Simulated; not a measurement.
# Be2C3: one candidate structure

Where does Be2C3 go from the start given, corundum type (R-3c, No. 167)?

Computed with an electronic-structure code (DFT PBE, scalar-relativistic, plane waves, PAW, unless a step's input says otherwise).

1 further run of the same task is left out (set aside as unsound or not needed).

### 1 The system as given

The structure is trigonal, space group R-3c (No. 167). Conventional cell: a = 4.608 Å, b = 4.608 Å, c = 12.581 Å, α = 90.00°, β = 90.00°, γ = 120.00°. Around Be (site symmetry 3) lie 6 C at 1.80 to 1.91 Å. Around C (site symmetry 2) lie 4 Be at 1.80 to 1.91 Å.

Coordinates:

```
Be C
1.0
     2.30402    1.33023    4.19366
    -2.30402    1.33023    4.19366
     0.00000   -2.66045    4.19366
Be C
4 6
Direct
  0.85218 0.85218 0.85218
  0.64782 0.64782 0.64782
  0.14782 0.14782 0.14782
  0.35218 0.35218 0.35218
  0.05625 0.44375 0.75000
  0.75000 0.05625 0.44375
  0.44375 0.75000 0.05625
  0.94375 0.55625 0.25000
  0.25000 0.94375 0.55625
  0.55625 0.25000 0.94375
```

### 2 Probe: one point at the start

Input file input.yaml:

```yaml
crystal:
  lattice:
    - [2.3040212036, 1.3302272621, 4.1936645868]
    - [-2.3040212036, 1.3302272621, 4.1936645868]
    - [0.0, -2.6604545243, 4.1936645868]
  atoms:
    - { symbol: Be, position: [0.85218, 0.85218, 0.85218] }
    - { symbol: Be, position: [0.64782, 0.64782, 0.64782] }
    - { symbol: Be, position: [0.14782, 0.14782, 0.14782] }
    - { symbol: Be, position: [0.35218, 0.35218, 0.35218] }
    - { symbol: C, position: [0.05625, 0.44375, 0.75] }
    - { symbol: C, position: [0.75, 0.05625, 0.44375] }
    - { symbol: C, position: [0.44375, 0.75, 0.05625] }
    - { symbol: C, position: [0.94375, 0.55625, 0.25] }
    - { symbol: C, position: [0.25, 0.94375, 0.55625] }
    - { symbol: C, position: [0.55625, 0.25, 0.94375] }
basis:
  ecutwfc: 420
kpoints:
  mp_grid: { grid: [6, 6, 6] }
hamiltonian:
  xc: pbe
scf:
  occupations: { method: gaussian, width: 0.1 }
  lower_state_search: "off"
output:
  forces: true
  stress: true
  eigenvalues: true
```

Launch:

```sh
$ dft run input.yaml --threads 1 --pin off --max-ram 2560MiB --backend cpu --events-out ev --progress --plain --runs-dir out
```

The program printed, cut to the lines that bear on the results:

```text
Warning: RAYON_NUM_THREADS=1 ignored (pool sized by the plan → 1); use --threads N
[...]
Pseudopotentials: kind: paw
Pseudopotential: Be, paw, valence charge 2, recommended cutoff 420 eV (normal), Be.paw
Pseudopotential: C, paw, valence charge 4, recommended cutoff 420 eV (normal), C.paw
Functional definition: PBE
[...]
Crystal: 10 atoms, lattice volume = 77.118 Å³
Basis set: ecut = 420 eV, 1521 PW (Γ), exchange–correlation on 72×72×72 points (8 copies of the dense FFT grid, shifted against one another)
Bands: 26, of which v1, the nominal top of the filled ones, is band 16 counted from 1 (15 counted from 0)
Symmetry: 12 space group operations
Space group: R-3c (ITA 167), of the structure as read, at distance tolerance 4.3e-5 Å
[...]
Fermi energy:    7.604954 eV
[...]
--- Forces (eV/Å), atoms counted from 1 ---
  atom   1  Be     0.00000000     0.00000000    -0.32820287
  atom   2  Be     0.00000000    -0.00000000     0.32820287
  atom   3  Be    -0.00000000    -0.00000000     0.32820287
  atom   4  Be    -0.00000000     0.00000000    -0.32820287
  atom   5  C      0.48418595     0.00000000     0.00000000
  atom   6  C     -0.24209297     0.41931733     0.00000000
  atom   7  C     -0.24209297    -0.41931733    -0.00000000
  atom   8  C     -0.48418595     0.00000000     0.00000000
[...]
--- Stress (GPa, compression-positive) ---
       12.881217       0.000000       0.000000
        0.000000      12.881217       0.000000
        0.000000       0.000000      -2.105537
  P = ⅓ Tr σ = 7.8856 GPa (78.856 kbar)
--- Band table (eV; the first three rows and the last of 32) ---
[... band rows left out ...]
[...]
```

Wall time 4.4 s (1 thread of Arm Neoverse V1, shared host); peak memory 0.34 GiB.

Read-out: pressure 7.9 GPa, largest force 0.48 eV/Å, gap on this mesh none (metal). Stress or forces are large, so a loose relaxation on a coarse mesh comes first.

### 3 Rough relaxation on the coarse mesh

Edit input.yaml of step 2 so:

```diff
@@ -29 +29,6 @@
   eigenvalues: true
+relax:
+  adjacent_minimum: "off"
+  f_tol: 0.04
+  max_steps: 70
+  cell: { stress_tol: 0.4 }
```

Launch:

```sh
$ dft run input.yaml --threads 1 --pin off --max-ram 2560MiB --backend cpu --events-out ev --progress --plain --runs-dir out
```

The program printed:

```text
Warning: RAYON_NUM_THREADS=1 ignored (pool sized by the plan → 1); use --threads N
Engine: dft, aarch64-unknown-linux-gnu
[... 4 set-up lines as earlier in the session ...]
  parameter kappa = 0.804
  parameter beta = 0.06672455060314922
  exchange = pbe_x(kappa = kappa, mu = beta*pi^2/3)
  correlation = pbe_c(beta = beta)
Crystal: 10 atoms, lattice volume = 77.118 Å³
Basis set: ecut = 420 eV, 1521 PW (Γ), exchange–correlation on 72×72×72 points (8 copies of the dense FFT grid, shifted against one another)
Bands: 26, of which v1, the nominal top of the filled ones, is band 16 counted from 1 (15 counted from 0)
[... 2 set-up lines as earlier in the session ...]
k-points: 32 of 216
Non-local potential: Be, projectors of the file, l = 0: 2, l = 1: 2, l = 2: 1
Non-local potential: C, projectors of the file, l = 0: 2, l = 1: 2, l = 2: 1
PAW form: soft (Blöchl's): semilocal exchange-correlation on the pseudo side does not see the compensation charge
PAW one-centre angular grid: Be, 110 points (default); XC on 64 Gauss nodes
PAW one-centre angular grid: C, 110 points (default); XC on 64 Gauss nodes
Initial density: superposition of atomic densities (neutral atoms: chi_scale 0, normalization atom), corrected by the library's trained network
Initial wavefunctions: pseudopotential atomic-orbital guess
Functional: x = pbe(κ = 0.804, μ = 0.2195149727645171), c = pbe(β = 0.06672455060314922)
SCF iter   1: F=—  HF=-1855.851141 eV  |F-HF|=—  |Δ(HF+E_count)|=         —  Δρ=9.10e-3  dr2=2.72e-2  ethr=1.77e-3  ⟨swp⟩=7.9  Hψ=4731  notcnv=0  defer=2
preconditioner: auto → Kerker (q_TF=auto, 2.356 Å⁻¹)  [metal: Δε(μ)=0.004 eV  Ē_g=9.370 eV  σ=0.100 eV  W_gap=0.02  n_scr=14 (ndim 8)  ℏωp=23.9 eV  f_vac=0.000  D(μ)=5.08/eV (n_scr^D=58)]
SCF iter   2: F=—  HF=-1855.848367 eV  |F-HF|=—  |Δ(HF+E_count)|=   2.77e-3  Δρ=4.97e-3  dr2=8.77e-3  ethr=8.51e-5  ⟨swp⟩=1.0  Hψ=1088  notcnv=0  defer=2
SCF iter   3: F=—  HF=-1855.846771 eV  |F-HF|=—  |Δ(HF+E_count)|=   1.60e-3  Δρ=4.42e-4  dr2=1.54e-4  ethr=2.74e-5  ⟨swp⟩=2.0  Hψ=1270  notcnv=0  defer=2
SCF iter   4: F=—  HF=-1855.846772 eV  |F-HF|=—  |Δ(HF+E_count)|=   1.52e-6  Δρ=1.86e-4  dr2=2.71e-5  ethr=4.83e-7  ⟨swp⟩=2.0  Hψ=1138  notcnv=0  defer=2
SCF iter   5: F=—  HF=-1855.846808 eV  |F-HF|=—  |Δ(HF+E_count)|=   3.56e-5  Δρ=2.70e-5  dr2=4.21e-7  ethr=8.46e-8  ⟨swp⟩=2.2  Hψ=1288  notcnv=0  defer=2
SCF iter   6: F=-1855.846808 eV  HF=-1855.846808 eV  |F-HF|=1.11e-8  |Δ(HF+E_count)|=   1.45e-7  Δρ=5.71e-6  dr2=2.33e-8  ethr=3.13e-10  ⟨swp⟩=9.0  Hψ=3588  notcnv=0
SCF 1 converged in 6 iterations: F = -1855.846808 eV  dr2 = 2.33e-8
relax step   1: F+E_penalty+E_count = -1855.84680798 eV  Δ(F+E_penalty+E_count) = +0.000e0 eV  max|allowed force component| = 4.842e-1 eV/Å  Δτ_max = 0.0000 Å  P = +7.886 GPa  Ω = 77.118 Å³  (6 SCF iters, dr2 threshold 1.00e-7 eV, accepted)
Crystal: 10 atoms, lattice volume = 78.501 Å³
Basis set: ecut = 420 eV, 1525 PW (Γ), exchange–correlation on 72×72×72 points (8 copies of the dense FFT grid, shifted against one another)
Initial density: handed on by an earlier stage of this run
Initial wavefunctions: those handed on with the density
iter 1 solved again at ethr=8.76e-5 eV; its pass at ethr=3.10e-3 eV (dr2=2.80e-2 eV) is discarded
SCF iter   1: F=—  HF=-1856.448915 eV  |F-HF|=—  |Δ(HF+E_count)|=         —  Δρ=8.27e-3  dr2=2.72e-2  ethr=8.76e-5  ⟨swp⟩=1.1  Hψ=5353  notcnv=0
preconditioner: auto → Kerker (q_TF=auto, 2.349 Å⁻¹)  [metal: Δε(μ)=0.014 eV  Ē_g=9.315 eV  σ=0.100 eV  W_gap=0.08  n_scr=14 (ndim 8)  ℏωp=23.7 eV  f_vac=0.000  D(μ)=3.89/eV (n_scr^D=26)]
SCF iter   2: F=—  HF=-1856.445115 eV  |F-HF|=—  |Δ(HF+E_count)|=   3.80e-3  Δρ=4.41e-3  dr2=7.68e-3  ethr=8.50e-5  ⟨swp⟩=1.0  Hψ=832  notcnv=0
SCF iter   3: F=—  HF=-1856.444021 eV  |F-HF|=—  |Δ(HF+E_count)|=   1.09e-3  Δρ=3.90e-4  dr2=7.52e-5  ethr=2.40e-5  ⟨swp⟩=2.1  Hψ=1347  notcnv=0
SCF iter   4: F=—  HF=-1856.444076 eV  |F-HF|=—  |Δ(HF+E_count)|=   5.54e-5  Δρ=6.05e-5  dr2=2.61e-6  ethr=2.35e-7  ⟨swp⟩=2.0  Hψ=1342  notcnv=0
iter 5 did not close the SCF: its close was put off for the readings that it lacked (scf_convergence_deferred on its scf_iter line)
SCF iter   5: F=-1856.444077 eV  HF=-1856.444077 eV  |F-HF|=3.06e-8  |Δ(HF+E_count)|=   9.80e-7  Δρ=1.40e-5  dr2=1.85e-7  ethr=8.16e-9  ⟨swp⟩=2.2  Hψ=1347  notcnv=0
SCF iter   6: F=-1856.444077 eV  HF=-1856.444077 eV  |F-HF|=1.06e-9  |Δ(HF+E_count)|=   5.54e-8  Δρ=2.92e-6  dr2=7.06e-9  ethr=5.79e-10  ⟨swp⟩=2.2  Hψ=2788  notcnv=0
SCF 2 converged in 6 iterations: F = -1856.444077 eV  dr2 = 7.06e-9
relax step   2: F+E_penalty+E_count = -1856.44407712 eV  Δ(F+E_penalty+E_count) = -5.973e-1 eV  max|allowed force component| = 6.036e-1 eV/Å  Δτ_max = 0.0368 Å  P = +2.481 GPa  Ω = 78.501 Å³  energy of the carried Pulay correction = -3.069e-3 eV  (6 SCF iters, dr2 threshold 1.00e-6 eV, accepted)
Crystal: 10 atoms, lattice volume = 78.188 Å³
Basis set: ecut = 420 eV, 1495 PW (Γ), exchange–correlation on 72×72×72 points (8 copies of the dense FFT grid, shifted against one another)
iter 1 solved again at ethr=7.35e-5 eV; its pass at ethr=3.10e-3 eV (dr2=2.35e-2 eV) is discarded
SCF iter   1: F=—  HF=-1857.133744 eV  |F-HF|=—  |Δ(HF+E_count)|=         —  Δρ=7.45e-3  dr2=2.32e-2  ethr=7.35e-5  ⟨swp⟩=1.1  Hψ=5432  notcnv=0
preconditioner: auto → Kerker (q_TF=auto, 2.351 Å⁻¹)  [metal: Δε(μ)=0.022 eV  Ē_g=9.394 eV  σ=0.100 eV  W_gap=0.12  n_scr=14 (ndim 8)  ℏωp=23.8 eV  f_vac=0.000  D(μ)=4.54/eV (n_scr^D=56)]
SCF iter   2: F=—  HF=-1857.131269 eV  |F-HF|=—  |Δ(HF+E_count)|=   2.48e-3  Δρ=4.07e-3  dr2=7.02e-3  ethr=7.24e-5  ⟨swp⟩=1.0  Hψ=832  notcnv=0
SCF iter   3: F=—  HF=-1857.130466 eV  |F-HF|=—  |Δ(HF+E_count)|=   8.03e-4  Δρ=3.69e-4  dr2=6.52e-5  ethr=2.19e-5  ⟨swp⟩=2.1  Hψ=1344  notcnv=0
SCF iter   4: F=—  HF=-1857.130499 eV  |F-HF|=—  |Δ(HF+E_count)|=   3.34e-5  Δρ=4.99e-5  dr2=1.71e-6  ethr=2.04e-7  ⟨swp⟩=2.0  Hψ=1342  notcnv=0
iter 5 did not close the SCF: its close was put off for the readings that it lacked (scf_convergence_deferred on its scf_iter line)
SCF iter   5: F=-1857.130499 eV  HF=-1857.130499 eV  |F-HF|=8.35e-9  |Δ(HF+E_count)|=   1.71e-7  Δρ=1.02e-5  dr2=9.02e-8  ethr=5.33e-9  ⟨swp⟩=2.0  Hψ=1318  notcnv=0
SCF iter   6: F=-1857.130499 eV  HF=-1857.130499 eV  |F-HF|=1.40e-9  |Δ(HF+E_count)|=   2.25e-8  Δρ=2.34e-6  dr2=4.06e-9  ethr=2.82e-10  ⟨swp⟩=2.2  Hψ=2810  notcnv=0
SCF 3 converged in 6 iterations: F = -1857.130499 eV  dr2 = 4.06e-9
relax step   3: F+E_penalty+E_count = -1857.13049946 eV  Δ(F+E_penalty+E_count) = -6.864e-1 eV  max|allowed force component| = 4.204e-1 eV/Å  Δτ_max = 0.0460 Å  P = -0.949 GPa  Ω = 78.188 Å³  energy of the carried Pulay correction = -2.378e-3 eV  (6 SCF iters, dr2 threshold 1.00e-6 eV, accepted)
[... from here on, the SCF cycles and remarks between the steps are left out ...]
relax step   4: F+E_penalty+E_count = -1857.55264609 eV  Δ(F+E_penalty+E_count) = -4.221e-1 eV  max|allowed force component| = 7.131e-3 eV/Å  Δτ_max = 0.0392 Å  P = -1.206 GPa  Ω = 76.320 Å³  energy of the carried Pulay correction = +1.795e-3 eV  (6 SCF iters, dr2 threshold 1.00e-6 eV, accepted)
relax step   5: F+E_penalty+E_count = -1857.73497628 eV  Δ(F+E_penalty+E_count) = -1.823e-1 eV  max|allowed force component| = 4.252e-1 eV/Å  Δτ_max = 0.0229 Å  P = +0.059 GPa  Ω = 74.216 Å³  energy of the carried Pulay correction = +6.621e-3 eV  (6 SCF iters, dr2 threshold 1.00e-6 eV, accepted)
relax step   6: F+E_penalty+E_count = -1857.81677079 eV  Δ(F+E_penalty+E_count) = -8.179e-2 eV  max|allowed force component| = 2.484e-1 eV/Å  Δτ_max = 0.1311 Å  P = +1.716 GPa  Ω = 72.234 Å³  energy of the carried Pulay correction = +1.129e-2 eV  (6 SCF iters, dr2 threshold 1.00e-6 eV, accepted)
relax step   7: F+E_penalty+E_count = -1857.84971839 eV  Δ(F+E_penalty+E_count) = -3.295e-2 eV  max|allowed force component| = 1.337e-1 eV/Å  Δτ_max = 0.0137 Å  P = -0.221 GPa  Ω = 73.631 Å³  energy of the carried Pulay correction = +7.987e-3 eV  (6 SCF iters, dr2 threshold 1.00e-6 eV, accepted)
relax step   8: F+E_penalty+E_count = -1857.85466934 eV  Δ(F+E_penalty+E_count) = -4.951e-3 eV  max|allowed force component| = 3.803e-2 eV/Å  Δτ_max = 0.0090 Å  P = -0.212 GPa  Ω = 73.536 Å³  energy of the carried Pulay correction = +8.211e-3 eV  (6 SCF iters, dr2 threshold 1.00e-6 eV, accepted)
relax step   9: F+E_penalty+E_count = -1857.85653206 eV  Δ(F+E_penalty+E_count) = -1.863e-3 eV  max|allowed force component| = 1.668e-3 eV/Å  Δτ_max = 0.0028 Å  P = -0.045 GPa  Ω = 73.368 Å³  energy of the carried Pulay correction = +8.605e-3 eV  (6 SCF iters, dr2 threshold 1.00e-6 eV, accepted)
relax step  10: F+E_penalty+E_count = -1857.91923992 eV  Δ(F+E_penalty+E_count) = -6.271e-2 eV  max|allowed force component| = 9.341e-4 eV/Å  Δτ_max = 0.0000 Å  P = +0.868 GPa  Ω = 73.368 Å³  stress off target by 1.42e0 GPa  SCF on the basis re-selected at this cell (its energy is not comparable with the rows above)  (6 SCF iters)
relax step  11: F+E_penalty+E_count = -1857.92127953 eV  Δ(F+E_penalty+E_count) = -2.040e-3 eV  max|allowed force component| = 2.307e-2 eV/Å  Δτ_max = 0.0052 Å  P = -0.027 GPa  Ω = 73.643 Å³  energy of the carried Pulay correction = -8.247e-4 eV  (6 SCF iters, dr2 threshold 1.00e-6 eV, accepted)
iter 1 solved again at ethr=9.91e-7 eV; its pass at ethr=3.10e-3 eV (dr2=3.17e-4 eV) is discarded
SCF iter   1: F=—  HF=-1857.922121 eV  |F-HF|=—  |Δ(HF+E_count)|=         —  Δρ=3.07e-5  dr2=8.40e-8  ethr=9.91e-7  ⟨swp⟩=2.1  Hψ=6267  notcnv=0
eigensolver tolerance schedule: the retry pair's looser diagonalisation over-reported the residual by 3775.43 of it (diagonalisation noise at an unbounded share of the residual, at the tolerance the schedule requests for it); recorded, not acted on — ethr = c·dr2/N_el stays at c = 1.0e-1
preconditioner: auto → Kerker (q_TF=auto, 2.374 Å⁻¹)  [metal: Δε(μ)=0.044 eV  Ē_g=9.757 eV  σ=0.100 eV  W_gap=0.24  n_scr=14 (ndim 8)  ℏωp=24.5 eV  f_vac=0.000  D(μ)=3.08/eV (n_scr^D=20)]
SCF iter   2: F=—  HF=-1857.922121 eV  |F-HF|=—  |Δ(HF+E_count)|=   7.10e-7  Δρ=1.64e-5  dr2=2.27e-8  ethr=2.62e-10  ⟨swp⟩=2.3  Hψ=1395  notcnv=0
iter 3 did not close the SCF: its close was put off for the readings that it lacked (scf_convergence_deferred on its scf_iter line)
SCF iter   3: F=-1857.922122 eV  HF=-1857.922122 eV  |F-HF|=3.70e-10  |Δ(HF+E_count)|=   1.33e-7  Δρ=1.18e-6  dr2=2.78e-10  ethr=7.10e-11  ⟨swp⟩=2.0  Hψ=1346  notcnv=0
iter 4 did not close the SCF: its close was put off for the readings that it lacked (scf_convergence_deferred on its scf_iter line)
SCF iter   4: F=-1857.922122 eV  HF=-1857.922122 eV  |F-HF|=2.75e-11  |Δ(HF+E_count)|=  4.02e-10  Δρ=3.39e-7  dr2=2.57e-11  ethr=1.00e-12  ⟨swp⟩=2.1  Hψ=1349  notcnv=0
iter 5 did not close the SCF: its close was put off for the readings that it lacked (scf_convergence_deferred on its scf_iter line)
SCF iter   5: F=-1857.922122 eV  HF=-1857.922122 eV  |F-HF|=0.00e0  |Δ(HF+E_count)|=  3.32e-11  Δρ=4.65e-8  dr2=5.69e-13  ethr=1.00e-12  ⟨swp⟩=1.0  Hψ=832  notcnv=0
iter 6 did not close the SCF: its close was put off for the readings that it lacked (scf_convergence_deferred on its scf_iter line)
SCF iter   6: F=-1857.922122 eV  HF=-1857.922122 eV  |F-HF|=6.82e-13  |Δ(HF+E_count)|=  4.55e-13  Δρ=1.11e-8  dr2=4.97e-14  ethr=1.00e-12  ⟨swp⟩=1.0  Hψ=832  notcnv=0
SCF iter   7: F=-1857.922122 eV  HF=-1857.922122 eV  |F-HF|=0.00e0  |Δ(HF+E_count)|=  2.27e-13  Δρ=2.93e-9  dr2=3.66e-15  ethr=1.00e-12  ⟨swp⟩=1.0  Hψ=1792  notcnv=0
SCF 12 converged in 7 iterations: F = -1857.922122 eV  dr2 = 3.66e-15
relax step  12: F+E_penalty+E_count = -1857.92212160 eV  Δ(F+E_penalty+E_count) = -8.421e-4 eV  max|allowed force component| = 2.316e-2 eV/Å  Δτ_max = 0.0000 Å  P = -0.012 GPa  Ω = 73.643 Å³  stress off target by 1.55e-1 GPa  SCF on the basis re-selected at this cell (its energy is not comparable with the rows above)  (7 SCF iters)
basis re-selected at this cell: Δ(F+E_penalty+E_count) = -8.421e-4 eV, ΔP = +0.016 GPa vs the last step (what re-selecting the basis moved, of the pressure what is left beyond the Pulay correction that the steps carried, after the strain that the cell walked since its last selection, with what the two solves' SCF thresholds leave and, on support functions, any second-order correction that the steps lacked; it is no measure of the basis error at this ecutwfc). This SCF's stress stands 1.55e-1 GPa from its target on what of the cell is left free (relax.cell.stress_tol is 4.00e-1 GPa) and its largest allowed force component is 2.32e-2 eV/Å (relax.f_tol is 4.00e-2 eV/Å): within both
SCF converged after 7 iterations
Free energy (F): -1857.922122 eV
Harris-Foulkes:  -1857.922122 eV  (|F-HF|=0.00e0)
Internal energy: -1857.906718 eV  (E = F + TS)
E sigma→0 (E₀):  -1857.914420 eV
Entropy (-TS):   -0.015404 eV (-1.540 meV/atom)
Fermi energy:    8.383595 eV
--- Per-component energies (eV) ---
  E_band       = 75.215426
  E_kinetic    = 576.489391
  E_local      = -385.697549  (includes V_loc(G=0)·N_el)
  E_nonlocal   = 187.165858
  E_hartree    = 81.294961
  E_xc         = -359.119169
  E_vxc        = -429.489517  (∫ρ·V_xc dr)
  E_paw        = -826.101635  (= ΣΔE_a)
  E_vpaw       = -35.842698  (= ΣTr[D̂ρ^β])
  E_aug_tail   = 0.000019  (compensation charges beyond the density's cutoff)
  E_ewald      = -1131.938594
  E_smearing   = -0.015404  (= −TS)
  E_closure    = -0.000000  (closes the sum)
  Σ components = -1857.922122   (vs F -1857.922122, Δ=0.00e0)
--- Forces (eV/Å), atoms counted from 1 ---
  atom   1  Be    -0.00000000    -0.00000000     0.02316034
  atom   2  Be    -0.00000000     0.00000000    -0.02316034
  atom   3  Be     0.00000000     0.00000000    -0.02316034
  atom   4  Be     0.00000000    -0.00000000     0.02316034
  atom   5  C     -0.00077029    -0.00000000     0.00000000
  atom   6  C      0.00038514    -0.00066709    -0.00000000
  atom   7  C      0.00038514     0.00066709     0.00000000
  atom   8  C      0.00077029     0.00000000     0.00000000
  atom   9  C     -0.00038514     0.00066709     0.00000000
  atom  10  C     -0.00038514    -0.00066709    -0.00000000
  max |Σ_I F_I| component: 4.39e-17 eV/Å
--- Stress (GPa, compression-positive) ---
        0.060229      -0.000000       0.000000
       -0.000000       0.060229       0.000000
        0.000000       0.000000      -0.155154
  P = ⅓ Tr σ = -0.0116 GPa (-0.116 kbar)
--- Band table (eV; the first three rows and the last of 32) ---
  k-point 0: bands = ["-7.1649", "-1.8807", "-1.8807", "-0.9170", "-0.9170", "1.2582", "2.6514", "2.6514", "3.1408", "3.3090", "3.9708", "3.9708", "4.2218", "4.7423", "7.1119", "8.2198", "8.2198", "9.2873", "9.2873", "12.5738", "12.5738", "12.6113", "12.6113", "14.0091", "16.2530", "19.3772"]
  k-point 1: bands = ["-6.9763", "-2.8530", "-1.9315", "-0.7371", "-0.5866", "1.2235", "2.1578", "2.6058", "3.1306", "3.1593", "3.7710", "4.8013", "5.2290", "5.7639", "7.2336", "7.3259", "7.5073", "9.8208", "9.9117", "11.3523", "12.2768", "12.5467", "12.9815", "13.6813", "16.8762", "19.1018"]
  k-point 2: bands = ["-6.4150", "-4.2676", "-1.8562", "-1.0354", "0.0629", "0.8849", "1.8616", "2.2394", "2.8396", "3.4821", "4.7425", "5.6026", "5.9490", "6.8617", "7.0698", "7.2998", "8.3441", "9.8301", "10.0589", "10.2481", "11.4992", "12.1691", "12.3903", "12.8562", "18.0536", "18.4869"]
  k-point 31: bands = ["-4.4791", "-4.4791", "-2.1665", "-2.1665", "-2.1665", "-2.1665", "1.9524", "1.9524", "5.5894", "5.5894", "5.5894", "5.5894", "7.6454", "7.6454", "9.2961", "9.2961", "9.2961", "9.2961", "10.7801", "10.7801", "10.7801", "10.7801", "10.8317", "10.8317", "17.7568", "17.7568"]
--- Relaxed structure (10 steps of the walk, 10 accepted, 2 SCFs on fresh bases) ---
  F+E_penalty+E_count = -1857.92212160 eV   max|allowed force component| = 2.316e-2 eV/Å   (the final SCF, on the basis selected at the relaxed cell)
  cell:  # Å, volume = 73.6435 Å³
    - [2.547664764379182, 1.470894937506228, 3.275360117270401]
    - [-2.547664764379182, 1.470894937506228, 3.275360117270401]
    - [-5.622404171925757e-34, -2.941789875051507, 3.2753601172528644]
  atoms:
    - { symbol: Be, position: [0.8589689797371572, 0.8589689797371572, 0.8589689797371574] }
    - { symbol: Be, position: [0.6410310202628423, 0.6410310202628423, 0.6410310202628424] }
    - { symbol: Be, position: [0.14103102026284242, 0.14103102026284242, 0.14103102026284242] }
    - { symbol: Be, position: [0.3589689797371576, 0.3589689797371576, 0.35896897973715763] }
    - { symbol: C, position: [0.06980593467487872, 0.43019406532512117, 0.7499999999999999] }
    - { symbol: C, position: [0.7499999999999998, 0.06980593467487878, 0.4301940653251213] }
    - { symbol: C, position: [0.430194065325121, 0.7499999999999998, 0.06980593467487883] }
    - { symbol: C, position: [0.9301940653251211, 0.5698059346748786, 0.25] }
    - { symbol: C, position: [0.24999999999999972, 0.9301940653251208, 0.5698059346748785] }
    - { symbol: C, position: [0.5698059346748787, 0.25000000000000006, 0.9301940653251213] }
```

It took 59 s on 1 thread of Arm Neoverse V1, shared host; peak memory 0.36 GiB.

The steps of the relaxation:

| step | energy from step 1 (eV/cell) | largest force component (eV/Å) | pressure (GPa) | volume (Å³) |
| --- | --- | --- | --- | --- |
| 1 | 0.0000 | 0.4842 | 7.89 | 77.12 |
| 2 | -0.5973 | 0.6036 | 2.48 | 78.50 |
| 3 | -1.2837 | 0.4204 | -0.95 | 78.19 |
| 4 | -1.7058 | 0.0071 | -1.21 | 76.32 |
| 5 | -1.8882 | 0.4252 | 0.06 | 74.22 |
| 6 | -1.9700 | 0.2484 | 1.72 | 72.23 |
| 7 | -2.0029 | 0.1337 | -0.22 | 73.63 |
| 8 | -2.0079 | 0.0380 | -0.21 | 73.54 |
| 9 | -2.0097 | 0.0017 | -0.05 | 73.37 |
| 10 | -2.0724 | 0.0009 | 0.87 | 73.37 |
| 11 | -2.0745 | 0.0231 | -0.03 | 73.64 |
| 12 | -2.0753 | 0.0232 | -0.01 | 73.64 |

Step 1 is the start. Steps 10, 12 each repeat the geometry before them on a plane-wave basis chosen anew, so the energy can jump there without any move.

Lengths and angles in the start's conventional setting:

|  | before | after | change |
| --- | --- | --- | --- |
| a (Å) | 4.608 | 5.095 | +10.6 % |
| b (Å) | 4.608 | 5.095 | +10.6 % |
| c (Å) | 12.581 | 9.826 | -21.9 % |
| volume (Å³/atom) | 7.71 | 7.36 | -4.5 % |
| shortest distance (Å) | 1.796 | 1.824 | +1.6 % |
| space group (0.01 Å) | R-3c | R-3c | same |

The run keeps the 12 symmetry operations of the start, so it could not have lowered the symmetry.

(Part 1 of 3 ends here.)
